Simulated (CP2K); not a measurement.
# SnH2Cl2 (SMILES [Cl][SnH2][Cl]) at GFN1-xTB

Aim: the energy change on altering one bond length of SnH2Cl2 at GFN1-xTB, from 2 runs. 

The results are computed with CP2K 2026.2.

1 further run of the same task is left out (set aside as unsound or not needed). Runs told in other sessions of the task aren't counted.

## (1) The structure to begin with

SnH2Cl2 has 5 atoms, charge 0, and is taken as a singlet. SMILES: `[Cl][SnH2][Cl]`. The coordinates come from a PBE0-D4/def2-TZVP relaxation.

Bond lengths: Cl1–Sn2 2.316 Å, Sn2–Cl3 2.316 Å, Sn2–H4 1.695 Å, Sn2–H5 1.695 Å. Angles: Cl1–Sn2–Cl3 106.5°, Cl1–Sn2–H4 107.8°, Cl1–Sn2–H5 107.8°, Cl3–Sn2–H4 107.8°, Cl3–Sn2–H5 107.8°, H4–Sn2–H5 118.6°.

## (2) A single-point energy at GFN1-xTB

Input file molecule.xyz:

```xyz
5

Cl    -1.795300    -0.326200     1.206500
Sn     0.192400    -0.102900     0.038600
Cl    -0.250400     1.295500    -1.753900
H      0.602200    -1.626300    -0.582100
H      1.301000     0.686300     1.049400
```

Input file qs.inp:

```
&GLOBAL
 PROJECT qs
 RUN_TYPE ENERGY
 PRINT_LEVEL MEDIUM
&END GLOBAL
&FORCE_EVAL
 METHOD QUICKSTEP
 &DFT
  &QS
   METHOD XTB
   EPS_DEFAULT 1.0E-10
   &XTB
    GFN_TYPE 1
    CHECK_ATOMIC_CHARGES F
   &END XTB
  &END QS
  ! cluster boundary conditions
  &POISSON
   PERIODIC NONE
   POISSON_SOLVER ANALYTIC
  &END POISSON
  &SCF
   SCF_GUESS ATOMIC
   EPS_SCF 1.0E-07
   MAX_SCF 100
   ADDED_MOS 2
   &DIAGONALIZATION
    ALGORITHM STANDARD
   &END DIAGONALIZATION
   &MIXING
    METHOD BROYDEN_MIXING
    ALPHA 0.3
    NBUFFER 8
   &END MIXING
  &END SCF
  ! extra output
  &PRINT
   &MOMENTS
    PERIODIC F
    REFERENCE COM
    MAX_MOMENT 1
   &END MOMENTS
   &MO ON
    ENERGIES T
    OCCUPATION_NUMBERS T
    NDIGITS 6
    &EACH
     QS_SCF 0
    &END EACH
    ADD_LAST NUMERIC
   &END MO
   &HIRSHFELD OFF
   &END HIRSHFELD
  &END PRINT
 &END DFT
 &SUBSYS
  ! vacuum box
  &CELL
   ABC 13.1 12.9 13
   PERIODIC NONE
  &END CELL
  &TOPOLOGY
   COORD_FILE_NAME molecule.xyz
   COORD_FILE_FORMAT XYZ
   &CENTER_COORDINATES
   &END CENTER_COORDINATES
  &END TOPOLOGY
 &END SUBSYS
&END FORCE_EVAL
```

Command:

```bash
$ OMP_NUM_THREADS=1 cp2k.psmp -i qs.inp > qs.out 2>&1
```

The program printed:

```text
CP2K| version string:                                       CP2K version 2026.2
[...]
 GLOBAL| Method name                                                        CP2K
[...]
 GLOBAL| Run type                                                         ENERGY
[...]
                             - Atoms:                                          5
[...]
                             - Spherical basis functions:                     31
[...]
 Number of electrons:                                                         20
[...]
     1 NoMix/Diag. 0.30E+00    0.0     0.20174525       -12.1102817340 -1.21E+01
[...]
    20 Broy./Diag. 0.30E+00    0.0     0.00000004       -12.1216863974  4.94E-09
  *** SCF run converged in    20 steps ***
[...]
 TB_DIPOLE| Moment [Debye]          2.25497160      -1.08999288       0.57950969
 TB_DIPOLE| Derivative [a.u.]       0.00000000       0.00000000       0.00000000
[...]
 ENERGY| Total FORCE_EVAL ( QS ) energy [hartree]            -12.121686397376150
[...]
```

Wall time 0.95 s (1 thread of Intel Xeon 6975P-C (Granite Rapids), shared host); peak memory 0.19 GiB.

## (3) The distorted shape

Input file molecule.xyz:

```xyz
5

Cl    -1.662464    -0.745706     1.744232
Sn     0.325236    -0.522406     0.576332
Cl    -0.250400     1.295500    -1.753900
H      0.735036    -2.045806    -0.044368
H      1.433836     0.266794     1.587132
```

Input file run.inp:

```
&GLOBAL
  PROJECT_NAME run
  RUN_TYPE ENERGY
  PRINT_LEVEL MEDIUM
&END GLOBAL

&FORCE_EVAL
  METHOD QUICKSTEP
  &DFT
    # Quickstep
    &QS
      METHOD XTB
      EPS_DEFAULT 1.0E-10
      &XTB
        GFN_TYPE 1
        CHECK_ATOMIC_CHARGES F
      &END XTB
    &END QS
    # cluster boundary conditions
    &POISSON
      PERIODIC NONE
      POISSON_SOLVER ANALYTIC
    &END POISSON
    # SCF settings
    &SCF
      SCF_GUESS ATOMIC
      EPS_SCF 1.0E-07
      MAX_SCF 100
      ADDED_MOS 2
      &DIAGONALIZATION
        ALGORITHM STANDARD
      &END DIAGONALIZATION
      &MIXING
        METHOD BROYDEN_MIXING
        ALPHA 0.3
        NBUFFER 8
      &END MIXING
    &END SCF
    # extra output
    &PRINT
      &MOMENTS
        PERIODIC F
        REFERENCE COM
        MAX_MOMENT 1
      &END MOMENTS
      &MO ON
        ENERGIES T
        OCCUPATION_NUMBERS T
        NDIGITS 6
        &EACH
          QS_SCF 0
        &END EACH
        ADD_LAST NUMERIC
      &END MO
      &HIRSHFELD OFF
      &END HIRSHFELD
    &END PRINT
  &END DFT
  # structure
  &SUBSYS
    &CELL
      ABC 13.1 13.3 13.5
      PERIODIC NONE
    &END CELL
    &TOPOLOGY
      COORD_FILE_NAME molecule.xyz
      COORD_FILE_FORMAT XYZ
      &CENTER_COORDINATES
      &END CENTER_COORDINATES
    &END TOPOLOGY
  &END SUBSYS
&END FORCE_EVAL
```

Command:

```bash
$ OMP_NUM_THREADS=1 cp2k.psmp -i run.inp > run.out 2>&1
```

The program printed:

```text
CP2K| version string:                                       CP2K version 2026.2
[...]
 GLOBAL| Method name                                                        CP2K
[...]
 GLOBAL| Run type                                                         ENERGY
[...]
                             - Atoms:                                          5
[...]
                             - Spherical basis functions:                     31
[...]
 Number of electrons:                                                         20
[...]
     1 NoMix/Diag. 0.30E+00    0.0     0.65265358       -12.0224313925 -1.20E+01
[...]
    25 Broy./Diag. 0.30E+00    0.0     0.00000006       -12.0647255744  7.91E-08
  *** SCF run converged in    25 steps ***
[...]
 TB_DIPOLE| Moment [Debye]          2.38738770      -3.32557973       3.69154451
 TB_DIPOLE| Derivative [a.u.]       0.00000000       0.00000000       0.00000000
[...]
 ENERGY| Total FORCE_EVAL ( QS ) energy [hartree]            -12.064725574437364
[...]
```

Wall time 0.99 s (1 thread of Intel Xeon 6975P-C (Granite Rapids), shared host); peak memory 0.19 GiB.

## (4) Results

Level: GFN1-xTB.

| quantity | value |
| --- | --- |
| first shape: total energy | -12.12169 Eh |
| first shape: dipole moment (from atomic charges alone) | 2.57 D |
| first shape: HOMO energy | -12.61 eV |
| first shape: LUMO energy | -7.31 eV |
| first shape: HOMO–LUMO gap | 5.30 eV |
| first shape: dispersion energy | -4.59 kJ/mol |
| distorted shape: total energy | -12.06473 Eh |
| distorted shape: dipole moment (from atomic charges alone) | 5.51 D |
| distorted shape: HOMO energy | -11.92 eV |
| distorted shape: LUMO energy | -9.77 eV |
| distorted shape: HOMO–LUMO gap | 2.14 eV |
| distorted shape: dispersion energy | -4.41 kJ/mol |
| energy change with the Sn2–Cl3 bond stretched from 2.316 to 3.011 Å | 1.550 eV |

**Reading.** With the Sn2–Cl3 bond stretched from 2.316 to 3.011 Å the energy rises by 1.55 eV (150 kJ/mol). The first shape isn't relaxed at this level, so the change isn't measured from a minimum. The dipole (first shape) comes from point charges on the atoms alone, without atomic dipoles, so it is partial. The dipole (distorted shape) comes from point charges on the atoms alone, without atomic dipoles, so it is partial.
